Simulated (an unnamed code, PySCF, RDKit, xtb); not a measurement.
# Which structure has the formula C2H4Sn?, part 2 of 2

Only the formula C2H4Sn is given. Aim: find the structure of lowest free energy at 298.15 K, then its properties.

xtb, the unnamed code and PySCF; isolated molecules.

### Step 11. Putting it together

Energies in kcal/mol from c056a; G adds the thermal terms to the CCSD(T)/def2-TZVP energy. The columns left of the relaxed level are at the tight-binding geometries.

```csv
label,SMILES,spin,HF/STO-3G,r2SCAN-D4/def2-SVP,"r2SCAN-D4/def2-SVP, relaxed",HF/def2-TZVP,MP2/def2-TZVP,CCSD(T)/def2-TZVP,G,share at equilibrium,T1
c056a,[CH2]1[CH2][Sn]1,singlet,0.0,0.0,0.0,0.0,0.0,0.0,0.0,100.0 %,0.013
c224a,C[CH]=[Sn],singlet,26.2,9.4,8.3,6.5,8.6,6.4,5.5,< 0.1 %,0.016
c415a,[CH2]1[CH2][Sn]1,triplet,32.0,4.0,3.5,-11.8,10.4,8.1,7.7,< 0.1 %,0.017
```

Lowest found: c056a, `[CH2]1[CH2][Sn]1`, a singlet of point group C2v. Bond lengths: C1–C2 1.476 Å, C1–Sn3 2.254 Å, C2–Sn3 2.254 Å, C1–H4 1.097 Å, C1–H5 1.097 Å, C2–H6 1.097 Å, C2–H7 1.097 Å. Some angles: C1–C2–Sn3 70.9°, C2–C1–Sn3 70.9°, C1–Sn3–C2 38.2°, C1–C2–H6 118.9°, C1–C2–H7 118.9°, Sn3–C2–H6 114.5°, Sn3–C2–H7 114.5°, C2–C1–H4 118.9°, C2–C1–H5 118.9°, Sn3–C1–H4 114.5°.

```xyz
7

C     0.0615   -0.5387   -0.9819
C     0.0822   -0.2901   -2.4367
Sn    0.8521   -2.3695   -2.0323
H    -0.9045   -0.6833   -0.4816
H     0.7949   -0.0277   -0.3453
H    -0.8688   -0.2558   -2.9832
H     0.8306    0.3999   -2.8469
```

### Step 12. Density, orbitals and dipole (PBE0/def2-TZVPD)

input.yaml reads:

```yaml
crystal:
  periodic: [false, false, false]
  atoms:
    - {symbol: C, position_ang: [0.061494, -0.538673, -0.981878]}
    - {symbol: C, position_ang: [0.082237, -0.290066, -2.436674]}
    - {symbol: Sn, position_ang: [0.852102, -2.369506, -2.032264]}
    - {symbol: H, position_ang: [-0.904459, -0.683258, -0.481562]}
    - {symbol: H, position_ang: [0.794903, -0.027655, -0.345280]}
    - {symbol: H, position_ang: [-0.868781, -0.255797, -2.983185]}
    - {symbol: H, position_ang: [0.830554, 0.399878, -2.846898]}
basis:
  gaussian: {orbitals: def2-TZVPD}
hamiltonian: {xc: {name: PBE0}}
output: {forces: true, orbitals: {seedname: orbitals}}
```

The run is started by

```
$ dft run input.yaml --threads 1 --pin off --max-ram 2610MiB --events-out events.jsonl --progress --plain --runs-dir runs
```

The program printed, shortened:

```text
Warning: RAYON_NUM_THREADS=1 ignored (pool sized by the plan → 1); use --threads N
Functional definition: PBE0
  name "PBE0"
[...]
1040 factors; their error is unknown
[...]
mean field -7967.65217935 eV, -292.8058169225 hartree, gradient 3.1e-5 eV, S^2 0.000000; 0 other end points of the search recorded, 0 dependent functions left out
[...]
reference -7967.65221267 eV, -292.8058181470 hartree; 19, 19 occupied and 147, 147 virtual orbitals, 1040 factors
Total energy: -7967.65221267 eV, -292.8058181470 hartree
Atom 0 at     0.061494    -0.538673    -0.981878 Å, force     0.003641    -0.029184     0.093090 eV/Å
Atom 1 at     0.082237    -0.290066    -2.436674 Å, force     0.006617     0.003475    -0.097295 eV/Å
Atom 2 at     0.852102    -2.369506    -2.032264 Å, force    -0.176496     0.442247     0.073068 eV/Å
Atom 3 at    -0.904459    -0.683258    -0.481562 Å, force     0.330806     0.040458    -0.194093 eV/Å
Atom 4 at     0.794903    -0.027655    -0.345280 Å, force    -0.241959    -0.180410    -0.240097 eV/Å
Atom 5 at    -0.868781    -0.255797    -2.983185 Å, force     0.325039    -0.027782     0.205669 eV/Å
Atom 6 at     0.830554     0.399878    -2.846898 Å, force    -0.247647    -0.248804     0.159658 eV/Å
Dipole moment:     0.023544    -0.058997    -0.009748 e Å
```

Run time: 5.7 s. Hardware: 1 thread of Intel Xeon Platinum 8223CL at 3.00GHz (Skylake/Cascade Lake), shared host.

### Step 13. Frequencies after a tight-binding relaxation (GFN2-xTB)

start.xyz reads:

```xyz
7
c056a
C      0.061494    -0.538673    -0.981878
C      0.082237    -0.290066    -2.436674
Sn     0.852102    -2.369506    -2.032264
H     -0.904459    -0.683258    -0.481562
H      0.794903    -0.027655    -0.345280
H     -0.868781    -0.255797    -2.983185
H      0.830554     0.399878    -2.846898
```

The run is started by

```
$ xtb start.xyz --gfn 2 --ohess tight
```

The program printed, shortened:

```text
* xtb version 6.7.1
[...]
          :  # basis functions                  22          :
[...]
          :  # electrons                        16          :
[...]
          :  Hamiltonian                  GFN2-xTB          :
[...]
          :  net charge                          0          :
          :  unpaired electrons                  0          :
[...]
   *** convergence criteria satisfied after 13 iterations ***
[...]
   *** GEOMETRY OPTIMIZATION CONVERGED AFTER 6 ITERATIONS ***
[...]
   *** convergence criteria satisfied after 3 iterations ***
[...]
         ::                     SUMMARY                     ::
         :::::::::::::::::::::::::::::::::::::::::::::::::::::
         :: total energy              -8.363973363059 Eh    ::
         :: gradient norm              0.000182350967 Eh/a0 ::
         :: HOMO-LUMO gap              1.634485430830 eV    ::
         ::.................................................::
         :: SCC energy                -8.456545785474 Eh    ::
         :: -> isotropic ES            0.005751743834 Eh    ::
         :: -> anisotropic ES          0.003515924310 Eh    ::
         :: -> anisotropic XC          0.002571747528 Eh    ::
         :: -> dispersion             -0.003392067142 Eh    ::
         :: repulsion energy           0.092572422415 Eh    ::
         :: add. restraining           0.000000000000 Eh    ::
         :: total charge              -0.000000000000 e     ::
         :::::::::::::::::::::::::::::::::::::::::::::::::::::
[...]
         8        2.0000           -0.3339591              -9.0875 (HOMO)
         9                         -0.2738929              -7.4530 (LUMO)
[...]
     #   Z          covCN         q      C6AA      α(0)
     1   6 C        3.691    -0.124    23.080     6.875
     2   6 C        3.691    -0.124    23.080     6.875
     3  50 Sn       1.728     0.133   465.394    46.368
     4   1 H        0.925     0.029     2.602     2.523
     5   1 H        0.925     0.029     2.602     2.523
     6   1 H        0.925     0.029     2.602     2.523
     7   1 H        0.925     0.029     2.602     2.523
[...]
          | TOTAL ENERGY               -8.363973363056 Eh   |
          | TOTAL ENTHALPY             -8.309098558153 Eh   |
          | TOTAL FREE ENERGY          -8.340813212772 Eh   |
          | GRADIENT NORM               0.000182371415 Eh/α |
[...]
```

### Step 14. Electronic excitations (TD-B3LYP/def2-SVPD)

An in-house driver calls PySCF's response routines at TD-B3LYP/def2-SVPD; it has no typed input.

The program printed:

```text
coarse grid: 28280 points
cycle   1  E = -289.3696892888  dE = -1.935e+01  |g| = 3.079e+00  |ddm| = 1.050e+01
cycle   2  E = -227.8246568123  dE =  6.155e+01  |g| = 8.461e+00  |ddm| = 4.271e+01
cycle   3  E = -292.7440265420  dE = -6.492e+01  |g| = 8.463e-01  |ddm| = 4.308e+01
cycle   4  E = -292.4149511228  dE =  3.291e-01  |g| = 1.064e+00  |ddm| = 2.478e+00
cycle   5  E = -292.7988039656  dE = -3.839e-01  |g| = 4.544e-01  |ddm| = 1.117e+00
cycle   6  E = -292.8683501122  dE = -6.955e-02  |g| = 2.282e-01  |ddm| = 8.155e-01
cycle   7  E = -292.8859722842  dE = -1.762e-02  |g| = 4.064e-02  |ddm| = 6.295e-01
cycle   8  E = -292.8864348522  dE = -4.626e-04  |g| = 9.541e-03  |ddm| = 1.067e-01
cycle   9  E = -292.8864550566  dE = -2.020e-05  |g| = 1.838e-03  |ddm| = 2.880e-02
cycle  10  E = -292.8864562422  dE = -1.186e-06  |g| = 2.929e-04  |ddm| = 5.383e-03
final grid: 57952 points
cycle  11  E = -292.8864526496  dE =  4.666e-09  |g| = 3.726e-04  |ddm| = 3.478e-03
cycle  12  E = -292.8864525220  dE =  1.276e-07  |g| = 7.147e-04  |ddm| = 1.888e-03
cycle  13  E = -292.8864526898  dE = -1.678e-07  |g| = 8.904e-05  |ddm| = 1.455e-03
cycle  14  E = -292.8864526921  dE = -2.356e-09  |g| = 6.719e-06  |ddm| = 2.283e-04
cycle  15  E = -292.8864526921  dE = -1.353e-11  |g| = 3.203e-06  |ddm| = 1.505e-05
converged SCF energy = -292.8864526921

Static polarisability (au): isotropic 73.729, principal 54.781 68.118 98.290

Singlet excitations
state   eV       nm        f      main configurations
  1   1.1719   1058.0   0.00000   H->L 1.00
  2   3.2599    380.3   0.01957   H-1->L 0.99
  3   4.3257    286.6   0.00763   H->L+2 0.87, H->L+3 0.12
  4   4.5460    272.7   0.16864   H->L+1 0.89
  5   4.6055    269.2   0.04755   H->L+3 0.88, H->L+2 0.12
  6   5.8995    210.2   0.00089   H-2->L 0.63, H-1->L+1 0.25, H->L+7 0.10
  7   5.9223    209.4   0.00739   H->L+4 0.88, H-1->L+2 0.10
  8   6.0577    204.7   0.00000   H->L+5 0.99

Triplet excitations (Tamm-Dancoff, eV): 0.7278 2.5338 3.0166
```

The roots found:

| excited state | energy (eV) | strength |
| --- | --- | --- |
| 1 | 1.172 | 0.0000 |
| 2 | 3.260 | 0.0196 |
| 3 | 4.326 | 0.0076 |
| 4 | 4.546 | 0.1686 |
| 5 | 4.606 | 0.0476 |
| 6 | 5.899 | 0.0009 |
| 7 | 5.922 | 0.0074 |
| 8 | 6.058 | 0.0000 |

### Step 15. The cation at the same geometry (PBE0/def2-TZVPD)

Changes to input.yaml since step 12:

```diff
@@ -11,4 +11,9 @@
 basis:
-  gaussian: {orbitals: def2-TZVPD}
-hamiltonian: {xc: {name: PBE0}}
-output: {forces: true, orbitals: {seedname: orbitals}}
+  gaussian:
+    orbitals: def2-TZVPD
+total_charge: 1
+magnetization:
+  spin_polarized: true
+  initial_magnetization: 1
+hamiltonian:
+  xc: {name: PBE0}
```

The run is started by

```
$ dft run input.yaml --threads 1 --pin off --max-ram 2610MiB --events-out events.jsonl --progress --plain --runs-dir runs
```

The program printed:

```text
Warning: RAYON_NUM_THREADS=1 ignored (pool sized by the plan → 1); use --threads N
[... 2 set-up lines as earlier in the session ...]
  parameter a = 0.25
  parameter kappa = 0.804
  parameter beta = 0.06672455060314922
  exchange = (1 - a)*pbe_x(kappa = kappa, mu = beta*pi^2/3) + a*exact_x
  correlation = pbe_c(beta = beta)
1040 factors; their error is unknown
mean field evaluation 1: about -7925.4775 eV, gradient 7.7e1 eV
mean field evaluation 2: about -7753.4753 eV, gradient 1.6e2 eV
mean field evaluation 4: about -7960.1954 eV, gradient 6.6e0 eV
mean field evaluation 8: about -7960.4033 eV, gradient 1.9e-1 eV
mean field evaluation 16: about -7960.4678 eV, gradient 6.2e-4 eV
mean field -7960.46780874 eV, -292.5417961724 hartree, gradient 3.1e-5 eV, S^2 0.753566; 0 other end points of the search recorded, 0 dependent functions left out
reference -7960.46783998 eV, -292.5417973204 hartree; 19, 18 occupied and 147, 148 virtual orbitals, 1040 factors
Total energy: -7960.46783998 eV, -292.5417973204 hartree
```

Run time: 7.8 s. Hardware: 1 thread of Intel Xeon Platinum 8223CL at 3.00GHz (Skylake/Cascade Lake), shared host.

Difference from the parent: 7.18 eV.

### Step 16. The anion at the same geometry (PBE0/def2-TZVPD)

Changes to input.yaml since step 15:

```diff
@@ -13,3 +13,3 @@
     orbitals: def2-TZVPD
-total_charge: 1
+total_charge: -1
 magnetization:
@@ -19 +19,3 @@
   xc: {name: PBE0}
+scf:
+  lower_state_search: "off"
```

The run is started by

```
$ dft run input.yaml --threads 1 --pin off --max-ram 2610MiB --events-out events.jsonl --progress --plain --runs-dir runs
```

The program printed, shortened:

```text
Warning: RAYON_NUM_THREADS=1 ignored (pool sized by the plan → 1); use --threads N
[... 2 set-up lines as earlier in the session ...]
[...]
1040 factors; their error is unknown
[...]
mean field -7968.48324729 eV, -292.8363581059 hartree, gradient 6.9e-6 eV, S^2 0.759418; 0 other end points of the search recorded, 0 dependent functions left out
reference -7968.48328209 eV, -292.8363593847 hartree; 20, 19 occupied and 146, 147 virtual orbitals, 1040 factors
Total energy: -7968.48328209 eV, -292.8363593847 hartree
Checks for a lower state left out: stability, starts, cluster_reference, orbital_swaps, neighbouring_geometries, increment
```

Wall time 5.1 s (1 thread of Intel Xeon Platinum 8223CL at 3.00GHz (Skylake/Cascade Lake), shared host).

Parent less the species with the added electron: 0.83 eV.

### Step 17. The triplet at the same geometry (PBE0/def2-TZVPD)

input.yaml reads:

```yaml
crystal:
  periodic: [false, false, false]
  atoms:
    - symbol: C
      position_ang: [0.061494, -0.538673, -0.981878]
    - symbol: C
      position_ang: [0.082237, -0.290066, -2.436674]
    - symbol: Sn
      position_ang: [0.852102, -2.369506, -2.032264]
    - symbol: H
      position_ang: [-0.904459, -0.683258, -0.481562]
    - symbol: H
      position_ang: [0.794903, -0.027655, -0.345280]
    - symbol: H
      position_ang: [-0.868781, -0.255797, -2.983185]
    - symbol: H
      position_ang: [0.830554, 0.399878, -2.846898]
basis:
  gaussian:
    orbitals: def2-TZVPD
hamiltonian:
  xc: pbe0
magnetization:
  spin_polarized: true
  initial_magnetization: 2
total_charge: 0
```

The run is started by

```
$ dft run input.yaml --threads 1 --pin off --max-ram 2610MiB --events-out events.jsonl --progress --plain --runs-dir runs
```

The program printed, shortened:

```text
Warning: RAYON_NUM_THREADS=1 ignored (pool sized by the plan → 1); use --threads N
[... 7 set-up lines as earlier in the session ...]
1040 factors; their error is unknown
mean field evaluation 1: about -7959.0983 eV, gradient 3.9e1 eV
mean field evaluation 2: about -7946.8853 eV, gradient 5.9e1 eV
mean field evaluation 4: about -7966.7847 eV, gradient 2.2e0 eV
mean field evaluation 8: about -7966.8654 eV, gradient 6.1e-2 eV
mean field evaluation 16: about -7966.8654 eV, gradient 4.7e-5 eV
mean field -7966.86540222 eV, -292.7769033963 hartree, gradient 4.7e-5 eV, S^2 2.007348; 0 other end points of the search recorded, 0 dependent functions left out
reference -7966.86543770 eV, -292.7769047003 hartree; 20, 18 occupied and 146, 148 virtual orbitals, 1040 factors
Total energy: -7966.86543770 eV, -292.7769047003 hartree
```

Run time: 6.9 s. Hardware: 1 thread of Intel Xeon Platinum 8223CL at 3.00GHz (Skylake/Cascade Lake), shared host.

It lies 0.79 eV above the singlet.

### Step 18. Stability of the closed-shell solution (PBE0/def2-SVP)

Changes to start.xyz since step 13:

```diff
@@ -1,3 +1,3 @@
 7
-c056a
+C2H4Sn
 C      0.061494    -0.538673    -0.981878
```

run.py reads:

```python
# [CH2]1[CH2][Sn]1
from pyscf import gto, dft

system = gto.M(
    atom='start.xyz',
    ecp={'Sn': 'def2-svp'},
    verbose=3,
    basis='def2-svp',
    charge=0,
    max_memory=1860,
)

mf = dft.RKS(system)
mf.xc = 'pbe0'
mf = mf.density_fit(auxbasis='def2-universal-jkfit')
mf.grids.level = 3
mf.max_cycle = 100
mf.kernel()
if not mf.converged:
    mf = mf.newton().run(mf.mo_coeff, mf.mo_occ)

e_tot = mf.e_tot
print('Final energy', e_tot)
mo_i, mo_e, stable_i, stable_e = mf.stability(internal=True, external=True, return_status=True)
print('stable: internal', stable_i, 'external', stable_e)
```

The run is started by

```
$ OMP_NUM_THREADS=1 python run.py
```

The program printed:

```text
converged SCF energy = -292.712517846925
Final energy -292.7125178469248
<class 'pyscf.df.df_jk.DFRKS'> wavefunction is stable in the internal stability analysis
<class 'pyscf.df.df_jk.DFRKS'> wavefunction is stable in the real -> complex stability analysis
<class 'pyscf.df.df_jk.DFRKS'> wavefunction is stable in the RHF/RKS -> UHF/UKS stability analysis
stable: internal True external True
```

### Step 19. Summary of results

What follows sums up all 2 parts.

```
                                                     quantity                                                                    value
                                       lowest structure found                                           [CH2]1[CH2][Sn]1, singlet, C2v
                                                next finalist                            C[CH]=[Sn], singlet, 5.5 kcal/mol higher in G
                    share at equilibrium, among the finalists                                                                  100.0 %
                                                       funnel  27 starts, 21 minima at GFN2-xTB, 8 screening runs, 5 relaxed, 3 ranked
harmonic wavenumbers, lowest and highest (r2SCAN-D4/def2-SVP)                                                        387 and 3205 cm⁻¹
                          rotational constants, same geometry                                              0.7348, 0.1522, 0.1328 cm⁻¹
                              dipole moment (PBE0/def2-TZVPD)                                                                   0.31 D
                                HOMO energy (PBE0/def2-TZVPD)                                                                 -5.19 eV
                                LUMO energy (PBE0/def2-TZVPD)                                                                 -2.52 eV
                              HOMO–LUMO gap (PBE0/def2-TZVPD)                                                                  2.67 eV
                       lowest excitation (TD-B3LYP/def2-SVPD)                                                      1.17 eV (f = 0.000)
                 strongest of the states computed, same level                                                      4.55 eV (f = 0.169)
          lowest triplet excitation, same level, Tamm-Dancoff                                                                  0.73 eV
                                   vertical ionisation energy                                                                  7.18 eV
                                   vertical electron affinity                                                                  0.83 eV
                                vertical triplet less singlet                                                                 +0.79 eV
```

**Reading.** The search ends on `[CH2]1[CH2][Sn]1`. Among the finalists first place is clear (5.5 kcal/mol); structures outside the list aren't covered. HF/STO-3G, r2SCAN-D4/def2-SVP, r2SCAN-D4/def2-SVP, relaxed and MP2/def2-TZVP already put its bonding pattern lowest among the structures in one piece; HF/def2-TZVP favours the triplet [CH2]1[CH2][Sn]1. Spin-orbit coupling, which matters for elements this heavy, is left out. Lowest found is not proven lowest: the search is finite, and each finalist counts with one conformer. Patterns outside the rules of the enumeration were met only by chance. The lowest isomer need not be the one that is made and kept in a bottle, which depends on barriers.
